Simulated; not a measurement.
# KSi2: one candidate structure, part 3 of 3

Where does KSi2 go from the start given, random cell with space group Pcc2 (No. 27)?

DFT PBE, scalar-relativistic, plane waves, PAW. Earlier steps stand in the parts before.

**4. Relaxing again on a mesh for the new cell**

input.yaml reads:

```yaml
crystal:
  lattice:
    - [3.5384741502, 0.0, 0.0]
    - [0.0, 3.5705921128, 0.0]
    - [0.0, 0.0, 12.1179249105]
  atoms:
    - { symbol: K, position: [0.5, 0.0, 0.25] }
    - { symbol: K, position: [0.5, 0.0, 0.75] }
    - { symbol: Si, position: [0.2428829997, 0.2624388036, 0.5] }
    - { symbol: Si, position: [0.7571170003, 0.7375611964, 0.5] }
    - { symbol: Si, position: [0.2428829997, 0.7375611964, 0.0] }
    - { symbol: Si, position: [0.7571170003, 0.2624388036, 0.0] }
basis:
  ecutwfc: 420
kpoints:
  mp_grid: { grid: [10, 10, 4] }
hamiltonian:
  xc: pbe
scf:
  occupations: { method: gaussian, width: 0.1 }
output:
  forces: true
  stress: true
  eigenvalues: true
  write_density: true
  write_potential: true
  elf: true
  volumetric_format: npy
relax:
  adjacent_minimum: "off"
  f_tol: 0.01
  max_steps: 80
  cell: { stress_tol: 0.05 }
```

Command:

```console
> dft run input.yaml --threads 1 --pin off --max-ram 2560MiB --backend cpu --events-out ev --progress --plain --runs-dir out
```

The log of the run:

```text
Warning: RAYON_NUM_THREADS=1 ignored (pool sized by the plan → 1); use --threads N
Engine: dft, aarch64-unknown-linux-gnu
Pseudopotentials: kind: paw
Pseudopotential: K, paw, valence charge 9, recommended cutoff 420 eV (normal), K.paw
Pseudopotential: Si, paw, valence charge 4, recommended cutoff 420 eV (normal), Si.paw
Functional definition: PBE
  parameter kappa = 0.804
  parameter beta = 0.06672455060314922
  exchange = pbe_x(kappa = kappa, mu = beta*pi^2/3)
  correlation = pbe_c(beta = beta)
Crystal: 6 atoms, lattice volume = 153.103 Å³
Basis set: ecut = 420 eV, 2989 PW (Γ), exchange–correlation on 48×48×162 points (8 copies of the dense FFT grid, shifted against one another)
Bands: 23, of which v1, the nominal top of the filled ones, is band 17 counted from 1 (16 counted from 0)
Symmetry: 8 space group operations
Space group: Pccm (ITA 49), of the structure as read, at distance tolerance 5.3e-5 Å
k-points: 108 of 400
Non-local potential: K, projectors of the file, l = 0: 3, l = 1: 2, l = 2: 2
Non-local potential: Si, projectors of the file, l = 0: 2, l = 1: 2, l = 2: 2
PAW form: soft (Blöchl's): semilocal exchange-correlation on the pseudo side does not see the compensation charge
PAW one-centre angular grid: K, 110 points (default); XC on 64 Gauss nodes
PAW one-centre angular grid: Si, 110 points (default); XC on 64 Gauss nodes
Initial density: superposition of atomic densities (neutral atoms: chi_scale 0, normalization atom), corrected by the library's trained network
Initial wavefunctions: pseudopotential atomic-orbital guess
Functional: x = pbe(κ = 0.804, μ = 0.2195149727645171), c = pbe(β = 0.06672455060314922)
SCF iter   1: F=—  HF=-5616.914293 eV  |F-HF|=—  |Δ(HF+E_count)|=         —  Δρ=2.18e-3  dr2=1.91e-2  ethr=1.77e-3  ⟨swp⟩=7.5  Hψ=13729  notcnv=0
preconditioner: auto → Kerker (q_TF=auto, 2.123 Å⁻¹)  [metal: Δε(μ)=0.025 eV  Ē_g=10.688 eV  σ=0.100 eV  W_gap=0.14  n_scr=28 (ndim 8)  ℏωp=16.4 eV  f_vac=0.000  D(μ)=2.66/eV (n_scr^D=8)]
SCF iter   2: F=—  HF=-5616.911494 eV  |F-HF|=—  |Δ(HF+E_count)|=   2.80e-3  Δρ=1.39e-3  dr2=1.01e-2  ethr=5.62e-5  ⟨swp⟩=1.9  Hψ=4591  notcnv=0
SCF iter   3: F=—  HF=-5616.910429 eV  |F-HF|=—  |Δ(HF+E_count)|=   1.07e-3  Δρ=3.97e-4  dr2=1.06e-3  ethr=2.98e-5  ⟨swp⟩=2.0  Hψ=2723  notcnv=0
SCF iter   4: F=—  HF=-5616.910323 eV  |F-HF|=—  |Δ(HF+E_count)|=   1.06e-4  Δρ=1.39e-4  dr2=3.72e-5  ethr=3.13e-6  ⟨swp⟩=2.7  Hψ=3807  notcnv=0
SCF iter   5: F=—  HF=-5616.910268 eV  |F-HF|=—  |Δ(HF+E_count)|=   5.48e-5  Δρ=1.74e-5  dr2=4.94e-7  ethr=1.09e-7  ⟨swp⟩=2.4  Hψ=3627  notcnv=0  defer=1
SCF iter   6: F=-5616.910268 eV  HF=-5616.910268 eV  |F-HF|=9.09e-9  |Δ(HF+E_count)|=   8.73e-8  Δρ=3.79e-6  dr2=3.56e-8  ethr=2.94e-10  ⟨swp⟩=12.8  Hψ=19003  notcnv=0
SCF 1 converged in 6 iterations: F = -5616.910268 eV  dr2 = 3.56e-8
relax step   1: F+E_penalty+E_count = -5616.91026848 eV  Δ(F+E_penalty+E_count) = +0.000e0 eV  max|allowed force component| = 1.583e-1 eV/Å  Δτ_max = 0.0000 Å  P = -0.184 GPa  Ω = 153.103 Å³  (6 SCF iters, dr2 threshold 1.00e-7 eV, accepted)
Crystal: 6 atoms, lattice volume = 152.426 Å³
Basis set: ecut = 420 eV, 2977 PW (Γ), exchange–correlation on 48×48×162 points (8 copies of the dense FFT grid, shifted against one another)
Initial density: handed on by an earlier stage of this run
Initial wavefunctions: those handed on with the density
iter 1 solved again at ethr=1.71e-6 eV; its pass at ethr=3.10e-3 eV (dr2=5.80e-4 eV) is discarded
SCF iter   1: F=—  HF=-5616.914747 eV  |F-HF|=—  |Δ(HF+E_count)|=         —  Δρ=5.90e-4  dr2=6.08e-4  ethr=1.71e-6  ⟨swp⟩=2.5  Hψ=15735  notcnv=0
preconditioner: auto → Kerker (q_TF=auto, 2.125 Å⁻¹)  [metal: Δε(μ)=0.027 eV  Ē_g=10.735 eV  σ=0.100 eV  W_gap=0.15  n_scr=28 (ndim 8)  ℏωp=16.5 eV  f_vac=0.000  D(μ)=2.91/eV (n_scr^D=18)]
SCF iter   2: F=—  HF=-5616.914676 eV  |F-HF|=—  |Δ(HF+E_count)|=   7.16e-5  Δρ=3.59e-4  dr2=2.45e-4  ethr=1.71e-6  ⟨swp⟩=1.0  Hψ=2484  notcnv=0
SCF iter   3: F=—  HF=-5616.914583 eV  |F-HF|=—  |Δ(HF+E_count)|=   9.26e-5  Δρ=4.26e-5  dr2=1.12e-5  ethr=7.22e-7  ⟨swp⟩=2.3  Hψ=3295  notcnv=0
SCF iter   4: F=—  HF=-5616.914582 eV  |F-HF|=—  |Δ(HF+E_count)|=   1.24e-6  Δρ=1.52e-5  dr2=8.99e-7  ethr=3.28e-8  ⟨swp⟩=2.2  Hψ=3078  notcnv=0
SCF iter   5: F=-5616.914582 eV  HF=-5616.914582 eV  |F-HF|=4.87e-9  |Δ(HF+E_count)|=   1.56e-7  Δρ=3.49e-6  dr2=4.15e-8  ethr=1.76e-9  ⟨swp⟩=10.3  Hψ=17751  notcnv=0
SCF 2 converged in 5 iterations: F = -5616.914582 eV  dr2 = 4.15e-8
relax step   2: F+E_penalty+E_count = -5616.91458178 eV  Δ(F+E_penalty+E_count) = -4.313e-3 eV  max|allowed force component| = 7.951e-2 eV/Å  Δτ_max = 0.0063 Å  P = -0.040 GPa  Ω = 152.426 Å³  energy of the carried Pulay correction = +4.464e-5 eV  (5 SCF iters, dr2 threshold 6.00e-7 eV, accepted)
Crystal: 6 atoms, lattice volume = 152.330 Å³
Basis set: ecut = 420 eV, 2973 PW (Γ), exchange–correlation on 48×48×162 points (8 copies of the dense FFT grid, shifted against one another)
iter 1 solved again at ethr=9.95e-7 eV; its pass at ethr=3.10e-3 eV (dr2=3.38e-4 eV) is discarded
SCF iter   1: F=—  HF=-5616.918359 eV  |F-HF|=—  |Δ(HF+E_count)|=         —  Δρ=3.73e-4  dr2=3.13e-4  ethr=9.95e-7  ⟨swp⟩=2.3  Hψ=14228  notcnv=0
preconditioner: auto → Kerker (q_TF=auto, 2.125 Å⁻¹)  [metal: Δε(μ)=0.018 eV  Ē_g=10.737 eV  σ=0.100 eV  W_gap=0.10  n_scr=28 (ndim 8)  ℏωp=16.5 eV  f_vac=0.000  D(μ)=2.63/eV (n_scr^D=6)]
SCF iter   2: F=—  HF=-5616.918253 eV  |F-HF|=—  |Δ(HF+E_count)|=   1.07e-4  Δρ=2.13e-4  dr2=9.93e-5  ethr=9.22e-7  ⟨swp⟩=1.2  Hψ=2530  notcnv=0
SCF iter   3: F=—  HF=-5616.918225 eV  |F-HF|=—  |Δ(HF+E_count)|=   2.78e-5  Δρ=2.96e-5  dr2=2.44e-6  ethr=2.92e-7  ⟨swp⟩=2.2  Hψ=3255  notcnv=0
SCF iter   4: F=-5616.918225 eV  HF=-5616.918225 eV  |F-HF|=4.94e-8  |Δ(HF+E_count)|=   1.39e-7  Δρ=1.04e-5  dr2=2.48e-7  ethr=1.76e-9  ⟨swp⟩=10.7  Hψ=18266  notcnv=0
SCF 3 converged in 4 iterations: F = -5616.918225 eV  dr2 = 2.48e-7
relax step   3: F+E_penalty+E_count = -5616.91822467 eV  Δ(F+E_penalty+E_count) = -3.643e-3 eV  max|allowed force component| = 7.453e-2 eV/Å  Δτ_max = 0.0033 Å  P = -0.040 GPa  Ω = 152.330 Å³  energy of the carried Pulay correction = +5.099e-5 eV  (4 SCF iters, dr2 threshold 6.00e-7 eV, accepted)
Crystal: 6 atoms, lattice volume = 152.594 Å³
iter 1 solved again at ethr=3.47e-6 eV; its pass at ethr=3.10e-3 eV (dr2=1.18e-3 eV) is discarded
SCF iter   1: F=—  HF=-5616.919997 eV  |F-HF|=—  |Δ(HF+E_count)|=         —  Δρ=7.58e-4  dr2=1.36e-3  ethr=3.47e-6  ⟨swp⟩=2.2  Hψ=14118  notcnv=0
preconditioner: auto → Kerker (q_TF=auto, 2.124 Å⁻¹)  [metal: Δε(μ)=0.011 eV  Ē_g=10.737 eV  σ=0.100 eV  W_gap=0.06  n_scr=28 (ndim 8)  ℏωp=16.5 eV  f_vac=0.000  D(μ)=2.70/eV (n_scr^D=10)]
SCF iter   2: F=—  HF=-5616.919701 eV  |F-HF|=—  |Δ(HF+E_count)|=   2.96e-4  Δρ=4.19e-4  dr2=4.01e-4  ethr=3.47e-6  ⟨swp⟩=1.4  Hψ=2660  notcnv=0
SCF iter   3: F=—  HF=-5616.919576 eV  |F-HF|=—  |Δ(HF+E_count)|=   1.25e-4  Δρ=5.12e-5  dr2=6.70e-6  ethr=1.18e-6  ⟨swp⟩=2.0  Hψ=3326  notcnv=0
SCF iter   4: F=—  HF=-5616.919545 eV  |F-HF|=—  |Δ(HF+E_count)|=   3.15e-5  Δρ=1.89e-5  dr2=9.19e-7  ethr=1.97e-8  ⟨swp⟩=2.0  Hψ=4098  notcnv=0
SCF iter   5: F=-5616.919544 eV  HF=-5616.919544 eV  |F-HF|=3.29e-9  |Δ(HF+E_count)|=   3.39e-8  Δρ=4.17e-6  dr2=6.81e-8  ethr=1.02e-9  ⟨swp⟩=10.0  Hψ=17360  notcnv=0
SCF 4 converged in 5 iterations: F = -5616.919544 eV  dr2 = 6.81e-8
relax step   4: F+E_penalty+E_count = -5616.91954447 eV  Δ(F+E_penalty+E_count) = -1.320e-3 eV  max|allowed force component| = 2.093e-2 eV/Å  Δτ_max = 0.0120 Å  P = -0.107 GPa  Ω = 152.594 Å³  energy of the carried Pulay correction = +3.358e-5 eV  (5 SCF iters, dr2 threshold 3.47e-7 eV, accepted)
Crystal: 6 atoms, lattice volume = 152.155 Å³
iter 1 solved again at ethr=2.72e-7 eV; its pass at ethr=3.10e-3 eV (dr2=9.24e-5 eV) is discarded
SCF iter   1: F=—  HF=-5616.919928 eV  |F-HF|=—  |Δ(HF+E_count)|=         —  Δρ=1.98e-4  dr2=9.45e-5  ethr=2.72e-7  ⟨swp⟩=2.4  Hψ=14143  notcnv=0
preconditioner: auto → Kerker (q_TF=auto, 2.125 Å⁻¹)  [metal: Δε(μ)=0.029 eV  Ē_g=10.739 eV  σ=0.100 eV  W_gap=0.16  n_scr=28 (ndim 8)  ℏωp=16.5 eV  f_vac=0.000  D(μ)=2.63/eV (n_scr^D=6)]
SCF iter   2: F=—  HF=-5616.919874 eV  |F-HF|=—  |Δ(HF+E_count)|=   5.41e-5  Δρ=1.12e-4  dr2=3.15e-5  ethr=2.72e-7  ⟨swp⟩=1.3  Hψ=2622  notcnv=0
SCF iter   3: F=—  HF=-5616.919866 eV  |F-HF|=—  |Δ(HF+E_count)|=   8.00e-6  Δρ=1.77e-5  dr2=2.23e-6  ethr=9.26e-8  ⟨swp⟩=2.1  Hψ=3274  notcnv=0
SCF iter   4: F=—  HF=-5616.919865 eV  |F-HF|=—  |Δ(HF+E_count)|=   3.09e-7  Δρ=9.92e-6  dr2=2.31e-7  ethr=6.57e-9  ⟨swp⟩=2.4  Hψ=3544  notcnv=0
SCF iter   5: F=-5616.919865 eV  HF=-5616.919865 eV  |F-HF|=1.09e-9  |Δ(HF+E_count)|=   3.32e-8  Δρ=2.34e-6  dr2=1.18e-8  ethr=1.22e-10  ⟨swp⟩=9.1  Hψ=15488  notcnv=0
SCF 5 converged in 5 iterations: F = -5616.919865 eV  dr2 = 1.18e-8
relax step   5: F+E_penalty+E_count = -5616.91986519 eV  Δ(F+E_penalty+E_count) = -3.207e-4 eV  max|allowed force component| = 2.608e-3 eV/Å  Δτ_max = 0.0031 Å  P = -0.013 GPa  Ω = 152.155 Å³  energy of the carried Pulay correction = +6.257e-5 eV  (5 SCF iters, dr2 threshold 4.13e-8 eV, accepted)
Initial wavefunctions: pseudopotential atomic-orbital guess (no wavefunctions were taken with the density)
iter 1 solved again at ethr=7.54e-8 eV; its pass at ethr=3.10e-3 eV (dr2=2.56e-5 eV) is discarded
SCF iter   1: F=—  HF=-5616.919846 eV  |F-HF|=—  |Δ(HF+E_count)|=         —  Δρ=5.27e-6  dr2=5.15e-8  ethr=7.54e-8  ⟨swp⟩=3.2  Hψ=21132  notcnv=0
preconditioner: auto → Kerker (q_TF=auto, 2.125 Å⁻¹)  [metal: Δε(μ)=0.030 eV  Ē_g=10.740 eV  σ=0.100 eV  W_gap=0.17  n_scr=28 (ndim 8)  ℏωp=16.5 eV  f_vac=0.000  D(μ)=2.64/eV (n_scr^D=6)]
SCF iter   2: F=—  HF=-5616.919810 eV  |F-HF|=—  |Δ(HF+E_count)|=   3.66e-5  Δρ=2.62e-6  dr2=5.10e-9  ethr=1.51e-10  ⟨swp⟩=2.2  Hψ=4403  notcnv=0
SCF iter   3: F=—  HF=-5616.919810 eV  |F-HF|=—  |Δ(HF+E_count)|=   1.80e-8  Δρ=1.14e-6  dr2=1.49e-9  ethr=1.50e-11  ⟨swp⟩=2.5  Hψ=4058  notcnv=0
SCF iter   4: F=-5616.919810 eV  HF=-5616.919810 eV  |F-HF|=1.55e-10  |Δ(HF+E_count)|=   2.93e-9  Δρ=2.18e-7  dr2=4.25e-11  ethr=1.00e-12  ⟨swp⟩=6.4  Hψ=15211  notcnv=0
SCF 6 converged in 4 iterations: F = -5616.919810 eV  dr2 = 4.25e-11
relax step   6: F+E_penalty+E_count = -5616.91980957 eV  Δ(F+E_penalty+E_count) = +5.563e-5 eV  max|allowed force component| = 2.614e-3 eV/Å  Δτ_max = 0.0000 Å  P = -0.013 GPa  Ω = 152.155 Å³  stress off target by 2.75e-2 GPa  SCF on the basis re-selected at this cell (its energy is not comparable with the rows above)  (4 SCF iters)
basis re-selected at this cell: Δ(F+E_penalty+E_count) = +5.563e-5 eV, ΔP = -0.001 GPa vs the last step (what re-selecting the basis moved, of the pressure what is left beyond the Pulay correction that the steps carried, after the strain that the cell walked since its last selection, with what the two solves' SCF thresholds leave and, on support functions, any second-order correction that the steps lacked; it is no measure of the basis error at this ecutwfc). This SCF's stress stands 2.75e-2 GPa from its target on what of the cell is left free (relax.cell.stress_tol is 5.00e-2 GPa) and its largest allowed force component is 2.61e-3 eV/Å (relax.f_tol is 1.00e-2 eV/Å): within both
SCF converged after 4 iterations
Free energy (F): -5616.919810 eV
Harris-Foulkes:  -5616.919810 eV  (|F-HF|=1.55e-10)
Internal energy: -5616.906618 eV  (E = F + TS)
E sigma→0 (E₀):  -5616.913214 eV
Entropy (-TS):   -0.013192 eV (-2.199 meV/atom)
Fermi energy:    5.997654 eV
--- Per-component energies (eV) ---
  E_band       = -184.900156
  E_kinetic    = 665.867007
  E_local      = -1276.806225  (includes V_loc(G=0)·N_el)
  E_nonlocal   = 128.343139
  E_hartree    = 439.551037
  E_xc         = -489.936636
  E_vxc        = -515.196937  (∫ρ·V_xc dr)
  E_paw        = -3613.180133  (= ΣΔE_a)
  E_vpaw       = -66.209287  (= ΣTr[D̂ρ^β])
  E_aug_tail   = 0.000021  (compensation charges beyond the density's cutoff)
  E_ewald      = -1470.744828
  E_smearing   = -0.013192  (= −TS)
  E_closure    = 0.000000  (closes the sum)
  Σ components = -5616.919810   (vs F -5616.919810, Δ=0.00e0)
--- Forces (eV/Å), atoms counted from 1 ---
  atom   1  K      0.00000000     0.00000000    -0.00000000
  atom   2  K      0.00000000     0.00000000     0.00000000
  atom   3  Si     0.00138754    -0.00261430     0.00000000
  atom   4  Si    -0.00138754     0.00261430     0.00000000
  atom   5  Si     0.00138754     0.00261430     0.00000000
  atom   6  Si    -0.00138754    -0.00261430     0.00000000
  max |Σ_I F_I| component: 4.34e-19 eV/Å
--- Stress (GPa, compression-positive) ---
       -0.027524       0.000000       0.000000
        0.000000      -0.023099       0.000000
        0.000000       0.000000       0.010183
  P = ⅓ Tr σ = -0.0135 GPa (-0.135 kbar)
--- Band table (eV; the first three rows and the last of 108) ---
  k-point 0: bands = ["-25.7384", "-25.7383", "-9.2246", "-9.1803", "-9.0835", "-9.0835", "-9.0832", "-9.0831", "-5.1512", "-4.9772", "1.7954", "2.6610", "4.7493", "4.8309", "4.8765", "4.8774", "5.6646", "5.8870", "5.8871", "7.4185", "8.9606", "8.9607", "9.4186"]
  k-point 1: bands = ["-25.7384", "-25.7383", "-9.2182", "-9.1869", "-9.0835", "-9.0834", "-9.0832", "-9.0832", "-5.1263", "-5.0033", "1.8987", "2.4998", "4.7684", "4.8375", "4.8578", "4.8701", "5.8872", "5.8873", "5.9183", "7.1278", "8.9512", "8.9513", "9.4751"]
  k-point 2: bands = ["-25.7384", "-25.7384", "-9.2027", "-9.2027", "-9.0834", "-9.0834", "-9.0833", "-9.0833", "-5.0654", "-5.0654", "2.1727", "2.1727", "4.8129", "4.8129", "4.8536", "4.8536", "5.8874", "5.8874", "6.5079", "6.5079", "8.9421", "8.9421", "9.6208"]
  k-point 107: bands = ["-25.6507", "-25.6507", "-9.4796", "-9.4796", "-9.4791", "-9.4791", "-9.0477", "-9.0477", "-0.1378", "-0.1378", "-0.1043", "-0.1043", "1.1150", "1.1150", "1.1687", "1.1687", "6.1956", "6.1956", "6.2346", "6.2346", "8.1371", "8.1371", "8.5500"]
--- Relaxed structure (5 steps of the walk, 5 accepted, 1 SCFs on fresh bases) ---
  F+E_penalty+E_count = -5616.91980957 eV   max|allowed force component| = 2.614e-3 eV/Å   (the final SCF, on the basis selected at the relaxed cell)
  cell:  # Å, volume = 152.1551 Å³
    - [3.546107183919453, 0.0, 0.0]
    - [0.0, 3.5459677490818513, 0.0]
    - [0.0, 0.0, 12.100402962794753]
  atoms:
    - { symbol: K, position: [0.49999999999999994, 0.0, 0.24999999999999992] }
    - { symbol: K, position: [0.49999999999999994, 0.0, 0.7499999999999998] }
    - { symbol: Si, position: [0.24285112707721707, 0.25719268728590805, 0.49999999999999983] }
    - { symbol: Si, position: [0.757148872922783, 0.7428073127140916, 0.49999999999999983] }
    - { symbol: Si, position: [0.24285112707721707, 0.7428073127140916, 1.3244360170378991e-36] }
    - { symbol: Si, position: [0.757148872922783, 0.25719268728590805, 1.3244360170378991e-36] }
```

It took 2.1 min on 1 thread of Arm Neoverse V2, shared host; peak memory 0.57 GiB.

Relaxation path:

```csv
step,E - E(step 1) (eV/cell),largest force component (eV/Å),pressure (GPa),volume (Å³)
1,0.0000,0.1583,-0.18,153.10
2,-0.0043,0.0795,-0.04,152.43
3,-0.0080,0.0745,-0.04,152.33
4,-0.0093,0.0209,-0.11,152.59
5,-0.0096,0.0026,-0.01,152.16
6,-0.0095,0.0026,-0.01,152.16
```

Step 1 is the start. Step 6 repeats the geometry before it on a plane-wave basis chosen anew for that cell, so its energy need not be comparable with the rows above.

|  | before | after | change |
| --- | --- | --- | --- |
| a (Å) | 3.538 | 3.546 | +0.2 % |
| b (Å) | 3.571 | 3.546 | -0.7 % |
| c (Å) | 12.118 | 12.100 | -0.1 % |
| volume (Å³/atom) | 25.52 | 25.36 | -0.6 % |
| shortest distance (Å) | 2.415 | 2.436 | +0.8 % |
| space group (0.01 Å) | Pccm | P4_2/mcm | changed |

Density in a lattice plane of the grid's cell (edges 3.55 and 12.10 Å, at 0.000 of the third edge), which holds K.

Values in e/Å³, 12 rows by 6 columns:
```
0.15 0.16 0.15 0.15 0.15 0.16
0.03 0.05 0.20 0.45 0.20 0.05
0.02 0.16 2.50 4.15 2.50 0.16
0.03 0.05 0.20 0.46 0.20 0.05
0.15 0.16 0.15 0.15 0.15 0.16
0.40 0.37 0.36 0.36 0.36 0.37
0.15 0.16 0.15 0.15 0.15 0.16
0.03 0.05 0.20 0.46 0.20 0.05
0.02 0.16 2.50 4.15 2.50 0.16
0.03 0.05 0.20 0.45 0.20 0.05
0.15 0.16 0.15 0.15 0.15 0.16
0.40 0.38 0.36 0.37 0.36 0.38
```
Columns run along the first of these edges and rows up along the second, over one cell in 6 and 12 even steps from the bottom left corner. Atoms in the plane (fractional): K at (0.50, 0.25), K at (0.50, 0.75).

ELF in the same plane.

Values, 12 rows by 6 columns:
```
0.59 0.59 0.54 0.49 0.54 0.59
0.09 0.04 0.27 0.56 0.27 0.04
0.01 0.44 0.88 0.54 0.88 0.44
0.09 0.04 0.29 0.57 0.29 0.04
0.59 0.58 0.53 0.49 0.53 0.58
0.82 0.73 0.72 0.80 0.72 0.73
0.59 0.58 0.53 0.49 0.53 0.58
0.09 0.04 0.29 0.57 0.29 0.04
0.01 0.44 0.88 0.54 0.88 0.44
0.09 0.04 0.27 0.56 0.27 0.04
0.59 0.59 0.54 0.49 0.54 0.59
0.82 0.73 0.72 0.80 0.72 0.73
```
Columns run along the first of these edges and rows up along the second, over one cell in 6 and 12 even steps from the bottom left corner. Atoms in the plane (fractional): K at (0.50, 0.25), K at (0.50, 0.75).

Both are smooth fields of the valence electrons: close to the nuclei they are not physical.

Maxima of ELF outside the ion cores: 0.85 on the Si–Si line, 1.2 Å from Si; 0.80 in the shell around Si, 1.0 Å from Si; 0.80 on the Si–K line, 1.1 Å from Si.

**5. A run with other settings**

input.yaml reads:

```yaml
crystal:
  lattice:
    - [3.5461071839, 0.0, 0.0]
    - [0.0, 3.5459677491, 0.0]
    - [0.0, 0.0, 12.1004029628]
  atoms:
    - { symbol: K, position: [0.5, 0.0, 0.25] }
    - { symbol: K, position: [0.5, 0.0, 0.75] }
    - { symbol: Si, position: [0.2428511271, 0.2571926873, 0.5] }
    - { symbol: Si, position: [0.7571488729, 0.7428073127, 0.5] }
    - { symbol: Si, position: [0.2428511271, 0.7428073127, 0.0] }
    - { symbol: Si, position: [0.7571488729, 0.2571926873, 0.0] }
basis:
  ecutwfc: 420
kpoints:
  mp_grid: { grid: [10, 10, 4] }
hamiltonian:
  xc: pbe
scf:
  occupations: { method: gaussian, width: 0.1 }
  max_iter: 80
output:
  forces: true
  eigenvalues: true
  stress: true
total_charge: -6
```

Command:

```console
> dft run input.yaml --threads 1 --pin off --max-ram 2560MiB --backend cpu --events-out ev --progress --plain --runs-dir out
```

The log of the run (excerpt; [...] marks lines left out):

```text
Warning: RAYON_NUM_THREADS=1 ignored (pool sized by the plan → 1); use --threads N
[...]
[... 4 set-up lines as earlier in the session ...]
[...]
Crystal: 6 atoms, lattice volume = 152.155 Å³
[...]
  atom   3  Si     0.12270992    -0.12384485     0.00000000
  atom   4  Si    -0.12270992     0.12384485     0.00000000
  atom   5  Si     0.12270992     0.12384485     0.00000000
  atom   6  Si    -0.12270992    -0.12384485     0.00000000
[...]
--- Stress (GPa, compression-positive) ---
      -13.125463       0.000000       0.000000
        0.000000     -13.121002       0.000000
        0.000000       0.000000     -18.968579
  P = ⅓ Tr σ = -15.0717 GPa (-150.717 kbar)
--- Band table (eV; the first three rows and the last of 108) ---
[... band rows left out ...]
[...]
```

Wall time 28 s (1 thread of Arm Neoverse V2, shared host); peak memory 0.55 GiB.

**6. Can this result be trusted?**

The run converged and reported no error. It gives a pressure of -15 GPa, far from the sound run.

Look at the input: total_charge is -6. The typed charge changes the electron count, so this is no longer the system that was meant.

To undo it: delete total_charge (the default then holds).

```csv
run,ending,energy change,pressure (GPa),gap (eV),force (eV/Å),cycles,time
step 4,converged,-,0.0,0.00,0.00,-,2.1 min
altered,converged,not comparable,-15.1,0.00,0.17,8,28 s
```

After a change of charge the difference of the totals has no physical meaning; the pressure goes from 0.0 to -15.1 GPa and the largest force goes from 0.00 to 0.17 eV/Å. A charged periodic cell is neutralised by a uniform background, so its energy and pressure also depend on the cell's size.

**7. Results**

This closing draws on all 3 parts. Changes of volume or cell count from the first structure of part 1.

Formation energies count from the elements, computed with the same settings in runs not shown here.

| quantity | value |
| --- | --- |
| cell | a = 3.546 Å, b = 3.546 Å, c = 12.100 Å, α = 90.00°, β = 90.00°, γ = 90.00° |
| space group | P4_2/mcm (No. 132) |
| volume | 25.36 Å³/atom |
| gap on the mesh | none (metal) |
| formation energy from the elements | +0.315 eV/atom |

The structure ended in another space group than at the start: Pcc2 to P4_2/mcm. The formation energy of +0.32 eV/atom is positive, so the elements lie lower than this structure; another structure of the compound can lie lower.
